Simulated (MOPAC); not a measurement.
**C2H6BFO (SMILES CCOBF): MNDO**

What is the adiabatic ionisation energy of C2H6BFO at MNDO? 

Program for the calculation: MOPAC 23.2.5.

2 further runs of the same task are left out: 2 set aside as unsound or not needed.

## Step 1: The system as given

The species is C2H6BFO (11 atoms), meant as a singlet with charge 0. SMILES: `CCOBF`. All atoms were displaced at random from a relaxed shape. The run starts from this shape.

Bond lengths: C1–C2 1.503 Å, C2–O3 1.423 Å, O3–B4 1.339 Å, B4–F5 1.343 Å, C1–H6 1.091 Å, C1–H7 1.100 Å, C1–H8 1.102 Å, C2–H9 1.086 Å, C2–H10 1.081 Å, B4–H11 1.182 Å. Some angles: C1–C2–O3 109.3°, C2–O3–B4 121.5°, O3–B4–F5 117.3°, C1–C2–H9 110.6°, C1–C2–H10 110.9°, O3–C2–H9 106.0°, O3–C2–H10 109.2°, C2–C1–H6 110.1°, C2–C1–H7 110.9°, C2–C1–H8 111.5°.

## Step 2: A geometry optimisation at MNDO

Input file job.mop:

```
MNDO DISP MULLIK PRECISE SINGLET GNORM=0.01 CYCLES=300 AUX(PRECISION=6) T=10M THREADS=1
optimise of C2H6BFO

C -0.389072 1 -0.669274 1 1.287104 1
C -0.329680 1 0.520809 1 0.371775 1
O 0.853869 1 0.449684 1 -0.415137 1
B 0.803127 1 0.256318 1 -1.739278 1
F 1.972037 1 0.176385 1 -2.394850 1
H -1.248706 1 -0.585867 1 1.953911 1
H 0.506737 1 -0.720233 1 1.923682 1
H -0.452801 1 -1.612133 1 0.719946 1
H -0.253611 1 1.440646 1 0.944321 1
H -1.190351 1 0.548526 1 -0.281200 1
H -0.200888 1 0.136104 1 -2.351294 1
```

Command:

```console
$ mopac job.mop
```

job.out:

```text
MOPAC v23.2.5
MNDO CALCULATION RESULTS

 *  MNDO       - The MNDO Hamiltonian to be used
 *  SINGLET    - SPIN STATE DEFINED AS A SINGLET
 *  PRECISE    - TIGHTER CRITERIA TO BE USED
 *  THREADS=1  - MULTI-THREADING NOT USED
 *  CYCLES=    - DO A MAXIMUM OF 300 STEPS
 *  GNORM      - EXIT WHEN GRADIENT NORM DROPS BELOW 0.010
 *  AUX        - OUTPUT AUXILIARY INFORMATION
 *  DISP       - PRINT DISPERSION AND HYDROGEN BOND ENERGIES
 *  MULLIK     - THE MULLIKEN ANALYSIS TO BE PERFORMED
MNDO DISP MULLIK PRECISE SINGLET GNORM=0.01 CYCLES=300 AUX(PRECISION=6) T=10M THREADS=1
 optimise of C2H6BFO

   ATOM   CHEMICAL          X               Y               Z
  NUMBER   SYMBOL      (ANGSTROMS)     (ANGSTROMS)     (ANGSTROMS)

     1       C         -0.38907200  *  -0.66927400  *   1.28710400  *
     2       C         -0.32968000  *   0.52080900  *   0.37177500  *
     3       O          0.85386900  *   0.44968400  *  -0.41513700  *
     4       B          0.80312700  *   0.25631800  *  -1.73927800  *
     5       F          1.97203700  *   0.17638500  *  -2.39485000  *
     6       H         -1.24870600  *  -0.58586700  *   1.95391100  *
     7       H          0.50673700  *  -0.72023300  *   1.92368200  *
     8       H         -0.45280100  *  -1.61213300  *   0.71994600  *
     9       H         -0.25361100  *   1.44064600  *   0.94432100  *
    10       H         -1.19035100  *   0.54852600  *  -0.28120000  *
    11       H         -0.20088800  *   0.13610400  *  -2.35129400  *

          CARTESIAN COORDINATES

    NO.       ATOM           X           Y           Z

     1         C         -0.3891     -0.6693      1.2871
     2         C         -0.3297      0.5208      0.3718
     3         O          0.8539      0.4497     -0.4151
     4         B          0.8031      0.2563     -1.7393
     5         F          1.9720      0.1764     -2.3948
     6         H         -1.2487     -0.5859      1.9539
     7         H          0.5067     -0.7202      1.9237
     8         H         -0.4528     -1.6121      0.7199
     9         H         -0.2536      1.4406      0.9443
    10         H         -1.1904      0.5485     -0.2812
    11         H         -0.2009      0.1361     -2.3513

           Empirical Formula: C2 H6 O B F  =    11 atoms

      MOLECULAR POINT GROUP   :   C1

 SINGLET STATE CALCULATION

      RHF CALCULATION, NO. OF DOUBLY OCCUPIED LEVELS = 15

          Geometry optimization using EF

          DIAGONAL MATRIX USED AS START HESSIAN

 CYCLE:     1 TIME:   0.004 TIME LEFT: 10.00M  GRAD.:   109.864 HEAT: -160.7568
 CYCLE:     2 TIME:   0.008 TIME LEFT: 10.00M  GRAD.:    57.005 HEAT: -163.3967
 CYCLE:     3 TIME:   0.008 TIME LEFT: 10.00M  GRAD.:    28.119 HEAT: -164.3493
 CYCLE:     4 TIME:   0.004 TIME LEFT: 10.00M  GRAD.:    52.153 HEAT: -164.3964
 CYCLE:     5 TIME:   0.004 TIME LEFT: 10.00M  GRAD.:    29.491 HEAT: -164.9802
 CYCLE:     6 TIME:   0.004 TIME LEFT: 10.00M  GRAD.:    24.376 HEAT: -165.1040
 CYCLE:     7 TIME:   0.004 TIME LEFT: 10.00M  GRAD.:    19.542 HEAT: -165.1927
 CYCLE:     8 TIME:   0.004 TIME LEFT: 10.00M  GRAD.:    11.270 HEAT: -165.2979
 CYCLE:     9 TIME:   0.004 TIME LEFT: 10.00M  GRAD.:    15.002 HEAT: -165.3084
 CYCLE:    10 TIME:   0.004 TIME LEFT: 10.00M  GRAD.:     8.345 HEAT: -165.3918
 CYCLE:    11 TIME:   0.000 TIME LEFT: 10.00M  GRAD.:    15.461 HEAT: -165.3965
 CYCLE:    12 TIME:   0.004 TIME LEFT: 10.00M  GRAD.:     8.480 HEAT: -165.4779
 CYCLE:    13 TIME:   0.004 TIME LEFT: 10.00M  GRAD.:     7.697 HEAT: -165.4977
 CYCLE:    14 TIME:   0.004 TIME LEFT: 10.00M  GRAD.:     4.189 HEAT: -165.5258
 CYCLE:    15 TIME:   0.004 TIME LEFT: 10.00M  GRAD.:     5.931 HEAT: -165.5489
 CYCLE:    16 TIME:   0.004 TIME LEFT: 10.00M  GRAD.:     4.037 HEAT: -165.5670
 CYCLE:    17 TIME:   0.004 TIME LEFT: 10.00M  GRAD.:     2.918 HEAT: -165.5788
 CYCLE:    18 TIME:   0.000 TIME LEFT: 10.00M  GRAD.:     2.081 HEAT: -165.5890
 CYCLE:    19 TIME:   0.004 TIME LEFT: 10.00M  GRAD.:     1.364 HEAT: -165.5974
 CYCLE:    20 TIME:   0.004 TIME LEFT: 10.00M  GRAD.:     0.804 HEAT: -165.5987
 CYCLE:    21 TIME:   0.004 TIME LEFT: 10.00M  GRAD.:     0.915 HEAT: -165.6002
 CYCLE:    22 TIME:   0.000 TIME LEFT: 10.00M  GRAD.:     1.429 HEAT: -165.6031
 CYCLE:    23 TIME:   0.004 TIME LEFT: 10.00M  GRAD.:     1.645 HEAT: -165.6068
 CYCLE:    24 TIME:   0.004 TIME LEFT: 10.00M  GRAD.:     1.465 HEAT: -165.6122
 CYCLE:    25 TIME:   0.004 TIME LEFT: 10.00M  GRAD.:     1.213 HEAT: -165.6158
 CYCLE:    26 TIME:   0.004 TIME LEFT: 10.00M  GRAD.:     1.093 HEAT: -165.6205
 CYCLE:    27 TIME:   0.004 TIME LEFT: 10.00M  GRAD.:     0.771 HEAT: -165.6216
 CYCLE:    28 TIME:   0.000 TIME LEFT: 10.00M  GRAD.:     0.571 HEAT: -165.6225
 CYCLE:    29 TIME:   0.004 TIME LEFT: 10.00M  GRAD.:     0.535 HEAT: -165.6228
 CYCLE:    30 TIME:   0.004 TIME LEFT: 10.00M  GRAD.:     0.909 HEAT: -165.6254
 CYCLE:    31 TIME:   0.004 TIME LEFT: 10.00M  GRAD.:     0.946 HEAT: -165.6273
 CYCLE:    32 TIME:   0.004 TIME LEFT: 10.00M  GRAD.:     3.216 HEAT: -165.6481
 CYCLE:    33 TIME:   0.000 TIME LEFT: 10.00M  GRAD.:     1.702 HEAT: -165.6569
 CYCLE:    34 TIME:   0.004 TIME LEFT: 10.00M  GRAD.:     3.378 HEAT: -165.6725
 CYCLE:    35 TIME:   0.004 TIME LEFT: 10.00M  GRAD.:     1.512 HEAT: -165.6841
 CYCLE:    36 TIME:   0.004 TIME LEFT: 10.00M  GRAD.:     3.209 HEAT: -165.6862
 CYCLE:    37 TIME:   0.004 TIME LEFT: 10.00M  GRAD.:     1.300 HEAT: -165.6910
 CYCLE:    38 TIME:   0.004 TIME LEFT: 10.00M  GRAD.:     1.307 HEAT: -165.6941
 CYCLE:    39 TIME:   0.000 TIME LEFT: 10.00M  GRAD.:     2.378 HEAT: -165.6968
 CYCLE:    40 TIME:   0.004 TIME LEFT: 10.00M  GRAD.:     1.264 HEAT: -165.7000
 CYCLE:    41 TIME:   0.004 TIME LEFT: 10.00M  GRAD.:     1.080 HEAT: -165.7032
 CYCLE:    42 TIME:   0.004 TIME LEFT: 10.00M  GRAD.:     3.170 HEAT: -165.7056
 CYCLE:    43 TIME:   0.004 TIME LEFT: 10.00M  GRAD.:     1.124 HEAT: -165.7103
 CYCLE:    44 TIME:   0.004 TIME LEFT: 10.00M  GRAD.:     0.955 HEAT: -165.7135
 CYCLE:    45 TIME:   0.004 TIME LEFT: 10.00M  GRAD.:     4.267 HEAT: -165.7142
 CYCLE:    46 TIME:   0.000 TIME LEFT: 10.00M  GRAD.:     1.059 HEAT: -165.7202
 CYCLE:    47 TIME:   0.004 TIME LEFT: 10.00M  GRAD.:     0.936 HEAT: -165.7238
 CYCLE:    48 TIME:   0.004 TIME LEFT: 10.00M  GRAD.:     4.173 HEAT: -165.7305
 CYCLE:    49 TIME:   0.004 TIME LEFT: 10.00M  GRAD.:     1.522 HEAT: -165.7392
 CYCLE:    50 TIME:   0.004 TIME LEFT: 10.00M  GRAD.:     1.746 HEAT: -165.7526
 CYCLE:    51 TIME:   0.004 TIME LEFT: 10.00M  GRAD.:     2.960 HEAT: -165.7824
 CYCLE:    52 TIME:   0.004 TIME LEFT: 10.00M  GRAD.:     8.337 HEAT: -165.8031
 CYCLE:    53 TIME:   0.008 TIME LEFT: 10.00M  GRAD.:     4.666 HEAT: -165.8239
 CYCLE:    54 TIME:   0.008 TIME LEFT: 10.00M  GRAD.:     3.885 HEAT: -165.8327
 CYCLE:    55 TIME:   0.000 TIME LEFT: 10.00M  GRAD.:     1.253 HEAT: -165.8430
 CYCLE:    56 TIME:   0.004 TIME LEFT: 10.00M  GRAD.:     0.893 HEAT: -165.8494
 CYCLE:    57 TIME:   0.004 TIME LEFT: 10.00M  GRAD.:     4.459 HEAT: -165.8569
 CYCLE:    58 TIME:   0.004 TIME LEFT: 10.00M  GRAD.:     3.094 HEAT: -165.8676
 CYCLE:    59 TIME:   0.004 TIME LEFT: 10.00M  GRAD.:     2.269 HEAT: -165.8720
 CYCLE:    60 TIME:   0.004 TIME LEFT: 10.00M  GRAD.:     1.430 HEAT: -165.8755
 CYCLE:    61 TIME:   0.004 TIME LEFT: 10.00M  GRAD.:     0.846 HEAT: -165.8766
 CYCLE:    62 TIME:   0.004 TIME LEFT: 10.00M  GRAD.:     0.952 HEAT: -165.8770
 CYCLE:    63 TIME:   0.004 TIME LEFT: 10.00M  GRAD.:     0.388 HEAT: -165.8774
 CYCLE:    64 TIME:   0.004 TIME LEFT: 10.00M  GRAD.:     0.378 HEAT: -165.8775
 CYCLE:    65 TIME:   0.008 TIME LEFT: 10.00M  GRAD.:     0.493 HEAT: -165.8777
 CYCLE:    66 TIME:   0.004 TIME LEFT: 10.00M  GRAD.:     0.669 HEAT: -165.8781
 CYCLE:    67 TIME:   0.004 TIME LEFT: 10.00M  GRAD.:     0.739 HEAT: -165.8787
 CYCLE:    68 TIME:   0.004 TIME LEFT: 10.00M  GRAD.:     1.056 HEAT: -165.8796
 CYCLE:    69 TIME:   0.004 TIME LEFT: 10.00M  GRAD.:     0.971 HEAT: -165.8802
 CYCLE:    70 TIME:   0.004 TIME LEFT: 10.00M  GRAD.:     1.410 HEAT: -165.8819
 CYCLE:    71 TIME:   0.008 TIME LEFT: 10.00M  GRAD.:     1.082 HEAT: -165.8829
 CYCLE:    72 TIME:   0.000 TIME LEFT: 10.00M  GRAD.:     1.679 HEAT: -165.8852
 CYCLE:    73 TIME:   0.004 TIME LEFT: 10.00M  GRAD.:     1.122 HEAT: -165.8860
 CYCLE:    74 TIME:   0.004 TIME LEFT: 10.00M  GRAD.:     0.544 HEAT: -165.8873
 CYCLE:    75 TIME:   0.008 TIME LEFT: 10.00M  GRAD.:     1.101 HEAT: -165.8880
 CYCLE:    76 TIME:   0.000 TIME LEFT: 10.00M  GRAD.:     0.517 HEAT: -165.8885
 CYCLE:    77 TIME:   0.004 TIME LEFT: 10.00M  GRAD.:     0.257 HEAT: -165.8889
 CYCLE:    78 TIME:   0.004 TIME LEFT: 10.00M  GRAD.:     0.214 HEAT: -165.8890
 CYCLE:    79 TIME:   0.004 TIME LEFT: 10.00M  GRAD.:     0.137 HEAT: -165.8891
 CYCLE:    80 TIME:   0.004 TIME LEFT:  9.99M  GRAD.:     0.108 HEAT: -165.8891
 CYCLE:    81 TIME:   0.000 TIME LEFT:  9.99M  GRAD.:     0.133 HEAT: -165.8891
 CYCLE:    82 TIME:   0.008 TIME LEFT:  9.99M  GRAD.:     0.069 HEAT: -165.8892
 CYCLE:    83 TIME:   0.008 TIME LEFT:  9.99M  GRAD.:     0.029 HEAT: -165.8892
 CYCLE:    84 TIME:   0.004 TIME LEFT:  9.99M  GRAD.:     0.025 HEAT: -165.8892
 CYCLE:    85 TIME:   0.004 TIME LEFT:  9.99M  GRAD.:     0.009 HEAT: -165.8892

     GRADIENT =  0.00917 IS LESS THAN CUTOFF =  0.01000

 -------------------------------------------------------------------------------
 MNDO DISP MULLIK PRECISE SINGLET GNORM=0.01 CYCLES=300 AUX(PRECISION=6) T=10M THREADS=1
 optimise of C2H6BFO

     GEOMETRY OPTIMISED USING EIGENVECTOR FOLLOWING (EF).
     SCF FIELD WAS ACHIEVED

                              MNDO CALCULATION

          FINAL HEAT OF FORMATION =       -165.88917 KCAL/MOL =    -694.08030 KJ/MOL

          TOTAL ENERGY            =     -28045.41369 KCAL/MOL = ELECTRONIC ENERGY + CORE-CORE REPULSION
          ENERGY OF ATOMS         =      27879.52452 KCAL/MOL
                              SUM =       -165.88917 KCAL/MOL
          DISPERSION ENERGY       =          0.00000 KCAL/MOL
                              SUM =       -165.88917 KCAL/MOL = FINAL HEAT OF FORMATION

          TOTAL ENERGY            =      -1216.16424 EV
          ELECTRONIC ENERGY       =      -3428.47981 EV
          CORE-CORE REPULSION     =       2212.31556 EV
          COSMO AREA              =        116.73 SQUARE ANGSTROMS
          COSMO VOLUME            =         98.82 CUBIC ANGSTROMS

          GRADIENT NORM           =          0.00917          =       0.00277 PER ATOM
          IONIZATION POTENTIAL    =         12.141372 EV
          HOMO LUMO ENERGIES (EV) =        -12.141  1.874
          NO. OF FILLED LEVELS    =         15
          MOLECULAR WEIGHT        =         75.8772         POINT GROUP:  Cs

          MOLECULAR DIMENSIONS (Angstroms)

            Atom       Atom       Distance
            H     6    F     5     5.59619
            H    11    H     8     3.18473
            H     7    H    10     2.40331

          SCF CALCULATIONS        =         97

          WALL-CLOCK TIME         =      0.336 SECONDS
          COMPUTATION TIME        =      0.253 SECONDS

   ATOM   CHEMICAL          X               Y               Z
  NUMBER   SYMBOL      (ANGSTROMS)     (ANGSTROMS)     (ANGSTROMS)

     1       C         -0.34007907  *  -0.57282979  *   1.51652970  *
     2       C         -0.40563103  *   0.29260403  *   0.24248899  *
     3       O          0.68210267  *  -0.00587964  *  -0.59350775  *
     4       B          0.91614938  *   0.58737627  *  -1.79912358  *
     5       F          1.99738029  *   0.14323830  *  -2.40021061  *
     6       H         -1.20540394  *  -0.32488333  *   2.16491956  *
     7       H          0.58477546  *  -0.38514723  *   2.09707610  *
     8       H         -0.38806831  *  -1.65516335  *   1.28443978  *
     9       H         -0.40156010  *   1.37767119  *   0.52871945  *
    10       H         -1.37731108  *   0.10402030  *  -0.28626708  *
    11       H          0.24519144  *   1.42017089  *  -2.29527939  *

                             CARTESIAN COORDINATES

   1    C       -0.340079068    -0.572829787     1.516529702
   2    C       -0.405631032     0.292604034     0.242488995
   3    O        0.682102672    -0.005879638    -0.593507751
   4    B        0.916149383     0.587376267    -1.799123581
   5    F        1.997380290     0.143238299    -2.400210609
   6    H       -1.205403943    -0.324883332     2.164919560
   7    H        0.584775458    -0.385147232     2.097076099
   8    H       -0.388068308    -1.655163345     1.284439775
   9    H       -0.401560103     1.377671185     0.528719455
  10    H       -1.377311076     0.104020301    -0.286267083
  11    H        0.245191435     1.420170893    -2.295279393

           Empirical Formula: C2 H6 O B F  =    11 atoms

      MOLECULAR POINT GROUP   :   Cs

                  EIGENVALUES
 -46.50132 -43.33733 -33.55494 -24.80751 -20.87750 -18.57029 -17.32120 -17.13278
 -15.90366 -15.38510 -14.15738 -13.81994 -13.79543 -12.18850 -12.14137   1.87448
   1.99517   3.28201   3.56215   3.67586   4.25180   4.33533   4.55670   5.44672
   7.57164   7.90088

              NET ATOMIC CHARGES AND DIPOLE CONTRIBUTIONS

  ATOM NO.   TYPE          CHARGE      No. of ELECS.   s-Pop       p-Pop
    1          C           0.017148        3.9829     1.22351     2.75934
    2          C           0.192047        3.8080     1.22081     2.58714
    3          O          -0.296575        6.2966     1.76341     4.53316
    4          B           0.231889        2.7681     1.09459     1.67352
    5          F          -0.173542        7.1735     1.82519     5.34836
    6          H          -0.000964        1.0010     1.00096
    7          H           0.011546        0.9885     0.98845
    8          H           0.011556        0.9884     0.98844
    9          H          -0.003565        1.0036     1.00357
   10          H          -0.003555        1.0036     1.00356
   11          H           0.014014        0.9860     0.98599
 DIPOLE           X         Y         Z       TOTAL
 POINT-CHG.    -1.955     0.724     1.210     2.410
 HYBRID        -0.207     0.183    -0.039     0.279
 SUM           -2.162     0.908     1.171     2.621

          ATOMIC ORBITAL ELECTRON POPULATIONS

     Atom    s        px        py        pz
    1  C   1.22351   0.92682   0.92596   0.90656
    2  C   1.22081   0.79947   0.91710   0.87057
    3  O   1.76341   1.49231   1.68118   1.35967
    4  B   1.09459   0.55931   0.54045   0.57376
    5  F   1.82519   1.65157   1.85650   1.84029
    6  H   1.00096
    7  H   0.98845
    8  H   0.98844
    9  H   1.00357
   10  H   1.00356
   11  H   0.98599

           MULLIKEN POPULATION ANALYSIS

        MULLIKEN POPULATIONS AND CHARGES

      NO.  ATOM   POPULATION      CHARGE
        1    C     4.064958     -0.064958
        2    C     3.845257      0.154743
        3    O     6.399243     -0.399243
        4    B     2.625203      0.374797
        5    F     7.258159     -0.258159
        6    H     0.973560      0.026440
        7    H     0.958124      0.041876
        8    H     0.958112      0.041888
        9    H     0.974428      0.025572
       10    H     0.974415      0.025585
       11    H     0.968541      0.031459

 *                    *
 * JOB ENDED NORMALLY *
 *                    *

 TOTAL JOB TIME:             0.34 SECONDS

 == MOPAC DONE ==
```

It took 0.38 s on 1 thread of Intel Xeon Platinum 8259CL at 2.50GHz (Skylake/Cascade Lake), shared host.

Steps, from the record of the run:

```
step  energy from the first frame kept (eV)  largest force (eV/Å)
   0                                 0.0000                2.5943
   4                                -0.1831                0.7854
   8                                -0.1974                0.3936
  12                                -0.2056                0.2148
  16                                -0.2091                0.0593
  20                                -0.2100                0.0150
  24                                -0.2107                0.0284
  28                                -0.2110                0.0122
  32                                -0.2125                0.0306
  36                                -0.2140                0.0305
  40                                -0.2145                0.0321
  44                                -0.2150                0.1208
  48                                -0.2161                0.0293
  52                                -0.2197                0.1033
  56                                -0.2212                0.1266
  60                                -0.2220                0.0192
  64                                -0.2221                0.0118
  68                                -0.2222                0.0250
  72                                -0.2224                0.0199
  76                                -0.2225                0.0049
  80                                -0.2226                0.0036
  84                                -0.2226                0.0002
```

After the run. Bond lengths: C1–C2 1.542 Å, C2–O3 1.404 Å, O3–B4 1.364 Å, B4–F5 1.314 Å, C1–H6 1.109 Å, C1–H7 1.108 Å, C1–H8 1.108 Å, C2–H9 1.122 Å, C2–H10 1.122 Å, B4–H11 1.179 Å. Some angles: C1–C2–O3 109.9°, C2–O3–B4 124.5°, O3–B4–F5 113.5°, C1–C2–H9 109.4°, C1–C2–H10 109.4°, O3–C2–H9 110.8°, O3–C2–H10 110.8°, C2–C1–H6 108.9°, C2–C1–H7 111.9°, C2–C1–H8 111.9°.

[end of part 1 of 2]
